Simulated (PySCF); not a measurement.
# C2H4FGa (SMILES C=[CH][GaH][F]): levels of theory compared

Wanted: a comparison of 6 runs (HF/STO-3G, HF/3-21G, HF/def2-SVP, B3LYP/6-31G*, wB97X/pcseg-1, TPSS/def2-TZVP) of C2H4FGa. 

The results are computed with PySCF 2.14.0.

1 further run of the same task is left out (set aside as unsound or not needed).

### 1 Starting point

C2H4FGa has 8 atoms, charge 0, and is taken as a singlet. SMILES: `C=[CH][GaH][F]`. The shape is that of a PBE0-D4/def2-TZVP optimisation. This is one conformer, not always the lowest.

Bond lengths: C1–C2 1.332 Å, C2–Ga3 1.936 Å, Ga3–F4 1.763 Å, C1–H5 1.088 Å, C1–H6 1.088 Å, C2–H7 1.087 Å, Ga3–H8 1.557 Å. Angles: C1–C2–Ga3 120.9°, C2–Ga3–F4 115.4°, C1–C2–H7 118.8°, Ga3–C2–H7 120.3°, C2–C1–H5 122.2°, C2–C1–H6 122.3°, C2–Ga3–H8 129.9°, F4–Ga3–H8 114.7°, H5–C1–H6 115.5°.

### 2 Energy and forces at HF/STO-3G (run 1)

start.xyz

```xyz
8

C     -0.837100     1.175400     0.060900
C      0.342600     0.569500    -0.065000
Ga     0.481700    -1.360200    -0.007600
F      2.110500    -2.006100    -0.199600
H     -1.762100     0.620500     0.200100
H     -0.941100     2.257800     0.031600
H      1.232300     1.179600    -0.202300
H     -0.626900    -2.436700     0.182000
```

input.py

```python
import pyscf.grad
from pyscf import gto

mol = gto.M(
    atom='start.xyz',
    charge=0,
    max_memory=1860,
    basis='sto-3g',
    spin=0,
    verbose=4,
)

mf = mol.RHF()
mf.conv_tol = 1e-10
mf.kernel()
if not mf.converged:
    mf = mf.newton().run(mf.mo_coeff, mf.mo_occ)

etot = mf.e_tot
print('E(%s) = %.9f' % ('HF', etot))
grad = mf.Gradients().kernel()
mf.analyze()
```

Command:

```sh
OMP_NUM_THREADS=1 python input.py
```

What it wrote:

```text
PySCF version 2.14.0

[... 86 lines left out ...]
One-electron Energy =                -3404.888064980948002
[... 9 lines left out ...]
MO #5   energy= -41.8808659319733  occ= 2
[... 7 lines left out ...]
MO #13  energy= -1.38316825388419  occ= 2
[... 7 lines left out ...]
MO #21  energy= -0.40414017831766  occ= 2
[... 7 lines left out ...]
MO #29  energy= 0.176149989856443  occ= 0
[... 7 lines left out ...]
MO #37  energy= 1.01308718702139   occ= 0
[... 48 lines left out ...]
Dipole moment(X, Y, Z, Debye): -0.95881,  0.53983,  0.10625
```

It took 3.9 s on 1 thread of Intel Xeon at 2.50GHz (Skylake/Cascade Lake), shared host; peak memory 0.12 GiB.

### 3 Energy and forces at HF/3-21G (run 2)

mol.xyz

```xyz
8

C     -0.837100     1.175400     0.060900
C      0.342600     0.569500    -0.065000
Ga     0.481700    -1.360200    -0.007600
F      2.110500    -2.006100    -0.199600
H     -1.762100     0.620500     0.200100
H     -0.941100     2.257800     0.031600
H      1.232300     1.179600    -0.202300
H     -0.626900    -2.436700     0.182000
```

calc.py

```python
import pyscf.grad
from pyscf import gto

mol = gto.M(
    atom='mol.xyz',
    max_memory=1860,
    basis='3-21g',
    verbose=4,
    charge=0,
)

mf = mol.RHF()
mf.conv_tol = 1e-10
mf.kernel()
if not mf.converged:
    mf = mf.newton().run(mf.mo_coeff, mf.mo_occ)

e_final = mf.e_tot
print('E = %.10f Eh' % e_final)
grad = mf.Gradients().kernel()
mf.analyze()
```

Command:

```sh
OMP_NUM_THREADS=1 python calc.py
```

What it wrote:

```text
PySCF version 2.14.0

[... 87 lines left out ...]
MO #2   energy= -47.9985742394696  occ= 2
[... 10 lines left out ...]
MO #13  energy= -1.46567240201701  occ= 2
[... 10 lines left out ...]
MO #24  energy= -0.546779158991159 occ= 2
[... 10 lines left out ...]
MO #35  energy= 0.308683788422559  occ= 0
[... 10 lines left out ...]
MO #46  energy= 1.12259867361369   occ= 0
[... 10 lines left out ...]
MO #57  energy= 3.7314570363137    occ= 0
[... 68 lines left out ...]
Dipole moment(X, Y, Z, Debye): -2.46550,  1.73402,  0.25978
```

It took 3.9 s on 1 thread of Intel Xeon at 2.50GHz (Skylake/Cascade Lake), shared host; peak memory 0.13 GiB.

Runs 3 to 4 aren't shown in full; the table further down has their settings and results.

### 4 Energy and forces at wB97X/pcseg-1 (run 5)

run.py

```python
import pyscf.grad
from pyscf import gto, dft

mol = gto.M(
    atom='''
C     -0.837100     1.175400     0.060900
C      0.342600     0.569500    -0.065000
Ga     0.481700    -1.360200    -0.007600
F      2.110500    -2.006100    -0.199600
H     -1.762100     0.620500     0.200100
H     -0.941100     2.257800     0.031600
H      1.232300     1.179600    -0.202300
H     -0.626900    -2.436700     0.182000
''',
    verbose=3,
    max_memory=1860,
    basis='pcseg-1',
)

ks = dft.RKS(mol, xc='wb97x')
ks.grids.level = 5
ks.conv_tol = 1e-10
ks.kernel()
if not ks.converged:
    ks = ks.newton().run(ks.mo_coeff, ks.mo_occ)

energy = ks.e_tot
print('Final energy', energy)
grad = ks.Gradients().kernel()
dip = ks.dip_moment()
pop, q = ks.mulliken_pop()
```

Command:

```sh
OMP_NUM_THREADS=1 python run.py
```

What it wrote:

```text
converged SCF energy = -2103.07662585393
Final energy -2103.076625853934
[... 8 lines left out ...]
Dipole moment(X, Y, Z, Debye): -2.37425,  1.73506,  0.24778
[... 98 lines left out ...]
charge of    7H =     -0.06733
```

It took 2.5 min on 1 thread of Intel Xeon at 2.50GHz (Skylake/Cascade Lake), shared host; peak memory 0.87 GiB.

### 5 Energy and forces at TPSS/def2-TZVP (run 6)

start.xyz, as its differences from that of step 2:

```diff
@@ -1,3 +1,3 @@
 8
-
+C2H4FGa
 C     -0.837100     1.175400     0.060900
```

calc.py

```python
import pyscf.grad
from pyscf import gto, dft

molecule = gto.Mole()
molecule.atom = 'start.xyz'
molecule.basis = 'def2-tzvp'
molecule.verbose = 4
molecule.max_memory = 1860
molecule.spin = 0
molecule.build()

calc0 = dft.RKS(molecule)
calc0.xc = 'tpss'
calc0.conv_tol = 1e-10
calc0.grids.level = 5
calc0.kernel()
if not calc0.converged:
    calc0 = calc0.newton().run(calc0.mo_coeff, calc0.mo_occ)

e_final = calc0.e_tot
print('Final energy', e_final)
grad = calc0.Gradients().kernel()
calc0.analyze()
```

Command:

```sh
OMP_NUM_THREADS=1 python calc.py
```

What it wrote:

```text
PySCF version 2.14.0

[... 118 lines left out ...]
MO #15  energy= -0.74073297867301  occ= 2
[... 29 lines left out ...]
MO #45  energy= 0.257930753124443  occ= 0
[... 29 lines left out ...]
MO #75  energy= 0.999563064425613  occ= 0
[... 29 lines left out ...]
MO #105 energy= 2.27253278627821   occ= 0
[... 29 lines left out ...]
MO #135 energy= 3.4407958080722    occ= 0
[... 29 lines left out ...]
MO #165 energy= 56.7585564101376   occ= 0
[... 176 lines left out ...]
Dipole moment(X, Y, Z, Debye): -2.11336,  1.74497,  0.21274
```

It took 4.2 min on 1 thread of Intel Xeon at 2.50GHz (Skylake/Cascade Lake), shared host; peak memory 2.1 GiB.

### 6 All runs side by side

```csv
run,level,Cartesian functions,integration grid,energy (Eh),dipole moment (D),HOMO energy (eV),LUMO energy (eV),wall time
1,HF/STO-3G,no,–,-2076.005355,1.11,-7.35,4.79,3.9 s
2,HF/3-21G,no,–,-2090.412729,3.03,-10.76,1.56,3.9 s
3,HF/def2-SVP,no,–,-2100.380012,3.16,-10.84,1.49,23 s
4,B3LYP/6-31G* (Cartesian functions),yes,5,-2103.094780,2.79,-7.99,-1.67,64 s
5,wB97X/pcseg-1,no,5,-2103.076626,2.95,-10.89,0.30,2.5 min
6,TPSS/def2-TZVP,no,5,-2103.415269,2.75,-7.22,-2.33,4.2 min
```

### 7 Results

```
                       quantity           value
            run 6: total energy  -2103.41527 Eh
           run 6: dipole moment          2.75 D
             run 6: HOMO energy        -7.22 eV
             run 6: LUMO energy        -2.33 eV
           run 6: HOMO–LUMO gap         4.89 eV
run 6: largest force on an atom      0.389 eV/Å
```

In words: The dipole moment (its size) runs from 1.11 D (HF/STO-3G) to 3.16 D (HF/def2-SVP). The HOMO–LUMO gap runs from 4.89 eV (TPSS/def2-TZVP) to 12.33 eV (HF/def2-SVP). The two ends differ in method and basis. Totals of different functionals can't be ranked against each other. In run 1 the basis is minimal, so the values are rough. All runs together took 8.2 min, the longest 4.2 min.
